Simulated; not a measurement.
# ReB3C2: one candidate structure, part 2 of 2

Aim: relax ReB3C2 from this start, ScCo3B2 type (P6/mmm, No. 191), and see where it ends.

DFT PBE, scalar-relativistic, plane waves, PAW. The steps go on from the part before.

### 4 The relaxation

Contents of input.yaml:

```yaml
crystal:
  lattice:
    - [4.4096815241, 0.0, 0.0]
    - [-2.204840762, 3.8188962224, 0.0]
    - [0.0, 0.0, 2.6225499217]
  atoms:
    - { symbol: Re, position: [0.0, 0.0, 0.0] }
    - { symbol: B, position: [0.5, 0.0, 0.5] }
    - { symbol: B, position: [0.5, 0.5, 0.5] }
    - { symbol: B, position: [0.0, 0.5, 0.5] }
    - { symbol: C, position: [0.3333333333, 0.6666666667, 0.0] }
    - { symbol: C, position: [0.6666666667, 0.3333333333, 0.0] }
basis:
  ecutwfc: 420
kpoints:
  mp_grid: { grid: [12, 12, 14] }
hamiltonian:
  xc: pbe
scf:
  occupations: { method: gaussian, width: 0.1 }
output:
  forces: true
  stress: true
  eigenvalues: true
relax:
  adjacent_minimum: "off"
  f_tol: 0.01
  max_steps: 80
  cell: { stress_tol: 0.05 }
```

Launch:

```sh
$ dft run input.yaml --threads 1 --pin off --max-ram 2560MiB --backend cpu --events-out ev --progress --plain --runs-dir out
```

The program printed, cut to the lines that bear on the results:

```text
Warning: RAYON_NUM_THREADS=1 ignored (pool sized by the plan → 1); use --threads N
[...]
Pseudopotentials: kind: paw
Pseudopotential: Re, paw, valence charge 15, recommended cutoff 420 eV (normal), Re.paw
Pseudopotential: B, paw, valence charge 3, recommended cutoff 420 eV (normal), B.paw
Pseudopotential: C, paw, valence charge 4, recommended cutoff 420 eV (normal), C.paw
Functional definition: PBE
[...]
Crystal: 6 atoms, lattice volume = 44.164 Å³
Basis set: ecut = 420 eV, 879 PW (Γ), exchange–correlation on 60×60×36 points (8 copies of the dense FFT grid, shifted against one another)
Bands: 22, of which v1, the nominal top of the filled ones, is band 16 counted from 1 (15 counted from 0)
Symmetry: 24 space group operations
Space group: P6/mmm (ITA 191), of the structure as read, at distance tolerance 3.5e-5 Å
k-points: 152 of 2016
[...]
[... band rows left out ...]
[...]
--- Relaxed structure (3 steps of the walk, 3 accepted, 1 SCFs on fresh bases) ---
  F+E_penalty+E_count = -11827.05744307 eV   max|allowed force component| = 1.110e-16 eV/Å   (the final SCF, on the basis selected at the relaxed cell)
  cell:  # Å, volume = 44.1116 Å³
    - [4.403192261613876, -2.882491572561416e-11, -3.003318848905039e-34]
    - [-2.201596130781975, 3.813276356319086, 4.6127925690620765e-35]
    - [-1.7563810469298969e-34, -7.144600868867378e-35, 2.6271618558446965]
  atoms:
    - { symbol: Re, position: [1.1842588585424793e-35, 2.1888709335394367e-36, 1.5369162223129158e-36] }
    - { symbol: B, position: [0.49999999999999994, 9.368060692965308e-36, 0.4999999999999999] }
    - { symbol: B, position: [0.4999999999999999, 0.4999999999999998, 0.4999999999999999] }
    - { symbol: B, position: [-2.7755575615628914e-17, 0.49999999999999983, 0.4999999999999999] }
    - { symbol: C, position: [0.3333333333333333, 0.6666666666666666, -9.611951746804648e-37] }
    - { symbol: C, position: [0.6666666666666669, 0.3333333333333332, -4.021082818844601e-36] }
```

It took 61 s on 1 thread of Arm Neoverse N1, shared host; peak memory 0.41 GiB.

Step by step:

```
step  energy from step 1 (eV/cell)  largest force component (eV/Å)  pressure (GPa)  volume (Å³)
   1                        0.0000                          0.0000           -0.09        44.16
   2                       -0.0004                          0.0000           -0.07        44.13
   3                       -0.0005                          0.0000            0.00        44.11
   4                       -0.0004                          0.0000           -0.01        44.11
```

Step 1 is the start. Step 4 repeats the geometry before it on a plane-wave basis chosen anew for that cell, so its energy need not be comparable with the rows above.

|  | before | after | change |
| --- | --- | --- | --- |
| a (Å) | 4.410 | 4.403 | -0.1 % |
| b (Å) | 4.410 | 4.403 | -0.1 % |
| c (Å) | 2.623 | 2.627 | +0.2 % |
| volume (Å³/atom) | 7.36 | 7.35 | -0.1 % |
| shortest distance (Å) | 1.828 | 1.828 | 0.0 % |
| space group (0.01 Å) | P6/mmm | P6/mmm | same |

Forces and stress were held to the start's 24 operations: a distortion of lower symmetry was not tested.

### 5 Variant: eigensolver.kind davidson

Edit input.yaml of step 4 so:

```diff
@@ -2,5 +2,5 @@
   lattice:
-    - [4.4096815241, 0.0, 0.0]
-    - [-2.204840762, 3.8188962224, 0.0]
-    - [0.0, 0.0, 2.6225499217]
+    - [4.4031922616, 0.0, 0.0]
+    - [-2.2015961308, 3.8132763563, 0.0]
+    - [0.0, 0.0, 2.6271618558]
   atoms:
@@ -20,10 +20,6 @@
   occupations: { method: gaussian, width: 0.1 }
+  eigensolver: { kind: davidson }
 output:
   forces: true
+  eigenvalues: true
   stress: true
-  eigenvalues: true
-relax:
-  adjacent_minimum: "off"
-  f_tol: 0.01
-  max_steps: 80
-  cell: { stress_tol: 0.05 }
```

Launch:

```sh
$ dft run input.yaml --threads 1 --pin off --max-ram 2560MiB --backend cpu --events-out ev --progress --plain --runs-dir out
```

The program printed, cut to the lines that bear on the results:

```text
Warning: RAYON_NUM_THREADS=1 ignored (pool sized by the plan → 1); use --threads N
[...]
Pseudopotentials: kind: paw
Pseudopotential: Re, paw, valence charge 15, recommended cutoff 420 eV (normal), Re.paw
Pseudopotential: B, paw, valence charge 3, recommended cutoff 420 eV (normal), B.paw
Pseudopotential: C, paw, valence charge 4, recommended cutoff 420 eV (normal), C.paw
Functional definition: PBE
[...]
Crystal: 6 atoms, lattice volume = 44.112 Å³
Basis set: ecut = 420 eV, 879 PW (Γ), exchange–correlation on 60×60×36 points (8 copies of the dense FFT grid, shifted against one another)
Bands: 22, of which v1, the nominal top of the filled ones, is band 16 counted from 1 (15 counted from 0)
Symmetry: 24 space group operations
Space group: P6/mmm (ITA 191), of the structure as read, at distance tolerance 3.5e-5 Å
k-points: 152 of 2016
[...]
SCF converged after 6 iterations
Free energy (F): -11827.057443 eV
[...]
E sigma→0 (E₀):  -11827.050491 eV
Entropy (-TS):   -0.013905 eV (-2.317 meV/atom)
Fermi energy:    18.298717 eV
[...]
--- Forces (eV/Å), atoms counted from 1 ---
  atom   1  Re     0.00000000     0.00000000     0.00000000
  atom   2  B      0.00000000     0.00000000    -0.00000000
  atom   3  B     -0.00000000     0.00000000    -0.00000000
  atom   4  B      0.00000000    -0.00000000     0.00000000
  atom   5  C      0.00000000    -0.00000000     0.00000000
  atom   6  C     -0.00000000     0.00000000    -0.00000000
[...]
--- Stress (GPa, compression-positive) ---
       -0.010066       0.000000      -0.000000
        0.000000      -0.010066       0.000000
       -0.000000       0.000000      -0.003227
  P = ⅓ Tr σ = -0.0078 GPa (-0.078 kbar)
--- Band table (eV; the first three rows and the last of 152) ---
[... band rows left out ...]
[...]
```

Run time: 19 s. Hardware: 1 thread of Arm Neoverse N1, shared host; peak memory 0.36 GiB.

| run | ending | energy change | pressure (GPa) | gap (eV) | force (eV/Å) | cycles | time |
| --- | --- | --- | --- | --- | --- | --- | --- |
| step 4 | converged | 0 | 0.0 | 0.00 | 0.00 | - | 61 s |
| variant | converged | 0.0 meV/atom | 0.0 | 0.00 | 0.00 | 6 | 19 s |

With the changed solver the energy agrees within 0.5 meV/atom.

### 6 Results

This closing draws on all 2 parts. Changes of volume or cell count from the first structure of part 1.

Formation energies count from the elements, computed with the same settings in runs not shown here.

```
                          quantity                                                                       value
                              cell  a = 4.403 Å, b = 4.403 Å, c = 2.627 Å, α = 90.00°, β = 90.00°, γ = 120.00°
                       space group                                                            P6/mmm (No. 191)
                            volume                                                                7.35 Å³/atom
                   gap on the mesh                                                                none (metal)
formation energy from the elements                                                              +1.776 eV/atom
```

The space group stayed P6/mmm, and from the first guess the volume went from 8.01 to 7.35 Å³/atom. The formation energy of +1.78 eV/atom is positive, so the elements lie lower than this structure; another structure of the compound can lie lower. The runs treat Re without spin-orbit coupling.
